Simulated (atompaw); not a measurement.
**Pseudopotential generation for ytterbium: PAW (atompaw), PBE**

Task: generate the file, and judge it by its logarithmic derivatives, its ghosts and its cutoff.

Method: atompaw 4.2.0.5, PBE, scalar-relativistic.

**1. Starting point**

Typed settings, in words:

```
element                 : ytterbium (Yb, Z = 70)
type                    : PAW
frozen core             : [Kr] 4d10
valence charge          : 24
reference configuration : 4f14 5s2 5p6 5d0 6s2 6p0
partial waves           : 5s (bound); 6s (bound); 5p (bound); 6p (bound, empty); 5d (bound, empty); 5d channel at 0.9 Ry; 4f (bound); 4f channel at 0.1 Ry
local potential         : bessel scheme, radius 2.45 bohr
core correction         : smooth core density matched at 1.60 bohr
augmentation charge     : sinc compensation charge, radius 1.95 bohr; PAW radius 2.65 bohr; waves and projectors: bloechl
```

The outer shells as boxes (Hund's rule for the drawing; the calculation is spin-unpolarised):

```
[Kr] core
4d [↑↓][↑↓][↑↓][↑↓][↑↓]
4f [↑↓][↑↓][↑↓][↑↓][↑↓][↑↓][↑↓]
5s [↑↓]
5p [↑↓][↑↓][↑↓]
5d [  ][  ][  ][  ][  ]
6s [↑↓]
6p [  ][  ][  ]
```

**2. The generation run**

Yb.input

```
Yb 70
GGA-PBE scalarrelativistic loggrid 2001 logderivrange -6 5 276
6 6 5 4 0 0
6 1 0
5 2 0
0 0 0
c
c
c
c
v
v
c
c
c
v
v
c
c
v
v
3
2.65 1.95 2.45 1.60
n
n
y
0.9
n
y
0.1
n
bloechl sinc
bessel
PWSCFOUT
UPFDX 0.0125d0 UPFXMIN -7.d0 UPFZMESH 70.d0
END
```

Command:

```
$ atompaw < Yb.input > Yb.log
```

What the program wrote to the file Yb (summary file):

```text
 Completed calculations for Yb (AE)

 Exchange-correlation type: GGA, Perdew-Burke-Ernzerhof

 Radial integration grid is logarithmic 
 r0 =   9.7284957E-05 h =   6.8099470E-03   n =      2001 rmax =   8.0000000E+01

 Scalar relativistic calculation

 AEatom converged in  72 iterations
   nz     =  70.00
   delta  =       1.908638266126E-15

 All Electron Orbital energies:         
  n  l      occupancy      energy
  1  0      2.0000000E+00 -4.5014853E+03
  2  0      2.0000000E+00 -7.6265601E+02
  3  0      2.0000000E+00 -1.7190184E+02
  4  0      2.0000000E+00 -3.3818710E+01
  5  0      2.0000000E+00 -4.0371736E+00
  6  0      2.0000000E+00 -2.8813372E-01
  2  1      6.0000000E+00 -6.7208929E+02
  3  1      6.0000000E+00 -1.4460612E+02
  4  1      6.0000000E+00 -2.4861437E+01
  5  1      6.0000000E+00 -2.0157664E+00
  6  1      0.0000000E+00 -8.1342736E-02
  3  2      1.0000000E+01 -1.1139965E+02
  4  2      1.0000000E+01 -1.3078161E+01
  5  2      0.0000000E+00 -4.9093277E-02
  4  3      1.4000000E+01 -2.2178771E-01

 Total energy
   Total                    :   -28119.60969856126758

 ---
 Completed calculations for Yb (SC)

 Exchange-correlation type: GGA, Perdew-Burke-Ernzerhof

 Radial integration grid is logarithmic 
 r0 =   9.7284957E-05 h =   6.8099470E-03   n =      2001 rmax =   8.0000000E+01

 Scalar relativistic calculation

 SCatom converged in   4 iterations
   nz     =  70.00
   delta  =       1.173813590436E-14

 Valence Electron Orbital energies:         
  n  l      occupancy      energy
   5  0      2.0000000E+00 -4.0371736E+00
   6  0      2.0000000E+00 -2.8813372E-01
   5  1      6.0000000E+00 -2.0157664E+00
   6  1      0.0000000E+00 -8.1342736E-02
   5  2      0.0000000E+00 -4.9093277E-02
   4  3      1.4000000E+01 -2.2178771E-01

 Total energy
   Total                    :   -28119.60969856706652
   Valence                  :    -1011.40768072749438

 PAW parameters: 
       lmax =            3
         rc =    2.6565219303756553     
        irc =         1501
   rc_shape =    1.9553260840429318     
    rc_vloc =    2.4647871538047479     
    rc_core =    1.6048938987701042     
   Vloc: truncated form - Vps(r)=A.sin(qr)/r for r<rc
   Projector type: Bloechl + Gram-Schmidt ortho.
   Sinc^2 compensation charge shape zeroed at   1.9553E+00

 Number of basis functions     8
 No.   n  nodes  l      Energy         Cp coeff         Occ
  1    5    4    0   -0.4037174E+01  0.5496467E+01  0.2000000E+01
  2    6    5    0   -0.2881337E+00  0.2755003E+01  0.2000000E+01
  3    5    3    1   -0.2015766E+01  0.6548892E+01  0.6000000E+01
  4    6    4    1   -0.8134274E-01  0.6162836E+01  0.0000000E+00
  5    5    2    2   -0.4909328E-01  0.5626265E+01  0.0000000E+00
  6  999    3    2    0.9000000E+00  0.2519305E+02  0.0000000E+00
  7    4    0    3   -0.2217877E+00  0.1895034E+02  0.1400000E+02
  8  999    1    3    0.1000000E+00  0.2547339E+02  0.0000000E+00

 Eigenvalues of overlap operator (in the basis of projectors):
    1        1.02192720E-02
    2        4.04154747E-01
    3        1.14501517E+00
    4        2.92724136E+00
    5        3.26938781E+00
    6        3.57301212E+00
    7        1.40326210E+01
    8        1.54983350E+02

 Orbital leakage outside PAW augmentation regions
   orb  is_core?  %out_of_sphere
   1 0    T           0.00
   2 0    T           0.00
   3 0    T           0.00
   4 0    T           0.00
   5 0    F           0.43
   6 0    F          82.43
   2 1    T           0.00
   3 1    T           0.00
   4 1    T           0.00
   5 1    F           2.90
   6 1    F          96.26
   3 2    T           0.00
   4 2    T           0.00
   5 2    F          65.12
   4 3    F           1.07

 Summary of PAW energies
   Total valence energy     :  -1011.40767709627187
   Smooth energy            :     63.93015085397602
   One center               :  -1075.33782795024786
   Smooth kinetic           :     31.57334540844292
   Vloc energy              :     31.45411153307547
   Smooth exch-corr         :    -12.50084954817080
   One-center xc            :   -573.04754071717946
```

Wall time 29 s (1 thread of Intel Xeon 6975P-C, shared host).

Partial waves on a coarse radial grid (AE all-electron, PS pseudo):

```csv
r (bohr),4f AE,4f PS,5d AE,5d PS
0.102,0.1252,0.0001,0.1105,0.0004
0.204,0.5536,0.0010,0.0396,0.0033
0.306,0.9317,0.0046,-0.1130,0.0107
0.408,1.1168,0.0134,-0.1793,0.0243
0.510,1.1461,0.0294,-0.1552,0.0448
0.612,1.0896,0.0534,-0.0813,0.0724
0.713,0.9981,0.0844,0.0093,0.1060
0.815,0.8960,0.1210,0.1002,0.1449
0.917,0.7969,0.1598,0.1824,0.1872
1.019,0.7059,0.1973,0.2529,0.2309
1.121,0.6247,0.2303,0.3113,0.2743
1.223,0.5531,0.2563,0.3585,0.3155
1.325,0.4904,0.2741,0.3959,0.3533
1.427,0.4356,0.2832,0.4249,0.3867
1.529,0.3879,0.2844,0.4470,0.4152
1.631,0.3462,0.2787,0.4633,0.4385
1.733,0.3098,0.2678,0.4749,0.4567
1.835,0.2779,0.2532,0.4827,0.4703
1.937,0.2500,0.2363,0.4875,0.4796
2.038,0.2257,0.2187,0.4900,0.4854
2.140,0.2040,0.2009,0.4905,0.4882
2.242,0.1849,0.1837,0.4896,0.4886
2.344,0.1680,0.1677,0.4876,0.4872
2.446,0.1530,0.1530,0.4846,0.4845
2.548,0.1397,0.1397,0.4809,0.4809
2.650,0.1278,0.1278,0.4768,0.4768
```

**3. Logarithmic derivatives**

Taken from the files of the generation run. The phase is arctan(r·u′/u) with u = r·R, unwrapped, with energies in Ry. A pole is an energy at which the radial function vanishes at the test radius. The pseudo phase is shifted by a multiple of π to meet the all-electron one at the reference energy. Levels narrower than the energy grid can be missing from the poles. The last column is the largest difference on the grid between −1 and +1 Ry.

| channel | radius (bohr) | reference (Ry) | poles AE | poles PS | window around the reference with phases within 0.05 rad (Ry) | largest difference near zero (rad) |
| --- | --- | --- | --- | --- | --- | --- |
| s | 2.66 | -0.29 | -3.98, 3.11 | -3.98, 3.04 | the whole range | 0.002 |
| p | 2.66 | -0.08 | -1.81, 4.77 | -1.81, 4.79 | the whole range | 0.001 |
| d | 2.66 | -0.05 | 1.04 | 1.04, 3.19 | below 2.3 | 0.001 |
| f | 2.66 | -0.22 | -0.18, 4.34 | -0.18 | below 1.7 | 0.002 |

Phases (rad) along the scan:

```csv
E (Ry),f AE,f PS,d AE,d PS
-6.00,1.428,1.428,1.416,1.415
-5.52,1.422,1.423,1.409,1.408
-5.04,1.417,1.417,1.401,1.400
-4.56,1.410,1.411,1.392,1.391
-4.08,1.403,1.403,1.381,1.380
-3.60,1.394,1.394,1.368,1.367
-3.12,1.384,1.384,1.352,1.351
-2.64,1.372,1.372,1.331,1.329
-2.16,1.357,1.357,1.301,1.300
-1.68,1.338,1.338,1.258,1.257
-1.20,1.312,1.312,1.185,1.183
-0.72,1.268,1.268,1.023,1.022
-0.24,-0.350,-0.350,0.418,0.417
0.24,-1.895,-1.895,-1.056,-1.056
0.72,-2.002,-2.001,-1.466,-1.466
1.20,-2.182,-2.175,-1.610,-1.610
1.68,-2.628,-2.583,-1.701,-1.704
2.16,-3.624,-3.488,-1.788,-1.810
2.64,-4.255,-4.159,-1.904,-2.147
3.12,-4.491,-4.421,-2.122,-4.647
3.60,-4.607,-4.545,-2.712,-4.902
4.08,-4.681,-4.618,-3.792,-5.067
4.56,-4.736,-4.667,-4.277,-5.327
```

**4. Plane-wave convergence, by spherical Bessel functions**

This step uses the generator's waves and projectors in a separate script. Basis: spherical Bessel functions vanishing at 20 bohr, q² up to the cutoff; potential fixed at the reference.

All-electron valence levels (Ry): 5s -4.0372, 6s -0.2881, 5p -2.0158, 6p -0.0813, 5d -0.0491, 4f -0.2218. The lowest levels of each channel (Ry) by cutoff; the last column sums, over occupied levels, occupation times the distance from the level at 400 Ry. A positive value at high cutoff is not a bound level.

```csv
cutoff (Ry),s #1,s #2,p #1,p #2,d #1,f #1,Σ f·Δε (mRy)
8,-3.9141,-0.2756,-1.8422,-0.0661,-0.0335,0.0488,5100.4
10,-3.9824,-0.2833,-1.9222,-0.0719,-0.0425,-0.0682,2830.9
15,-4.0292,-0.2877,-2.0025,-0.0797,-0.0483,-0.1829,640.9
18,-4.0356,-0.2881,-2.0107,-0.0807,-0.0490,-0.1983,363.3
25,-4.0370,-0.2881,-2.0154,-0.0812,-0.0491,-0.2152,93.9
30,-4.0371,-0.2881,-2.0157,-0.0813,-0.0491,-0.2192,36.2
40,-4.0372,-0.2881,-2.0158,-0.0813,-0.0491,-0.2214,5.1
45,-4.0372,-0.2881,-2.0158,-0.0813,-0.0491,-0.2217,1.3
50,-4.0372,-0.2881,-2.0158,-0.0813,-0.0491,-0.2218,0.4
55,-4.0372,-0.2881,-2.0158,-0.0813,-0.0491,-0.2218,0.1
60,-4.0372,-0.2881,-2.0158,-0.0813,-0.0491,-0.2218,0.1
400,-4.0372,-0.2881,-2.0158,-0.0813,-0.0491,-0.2218,0.0
```

The sum stays within 10 mRy from 40 Ry and within 1 mRy from 50 Ry. The sum leaves out empty levels, which can need more. Ghost test: no level below the all-electron spectrum of its channel (s, p, d, f tested).

**5. Summary of results**

```
                                                quantity                                              value
               cutoffs for 10 and 1 mRy, occupied levels                                    40 Ry and 50 Ry
                                            bound ghosts                                         none found
largest phase difference near zero energy, channels read                                          0.002 rad
         lowest eigenvalue of the overlap (Bessel basis)                                          0.054 (d)
        share of valence orbitals outside the PAW sphere  5s 0 %, 6s 82 %, 5p 3 %, 6p 96 %, 5d 65 %, 4f 1 %
                                                UPF file                                            written
```

It counts as of middling hardness, with 40 Ry needed at the looser tolerance. The slowest occupied level is 4f: taken alone it needs 35 Ry to come within 1 mRy, against 25 Ry for 5p. No bound ghost shows below the valence levels. Near zero energy the phases of the channels with partial waves agree within 0.002 rad. These are tests on the free atom; a crystal test is still owed.
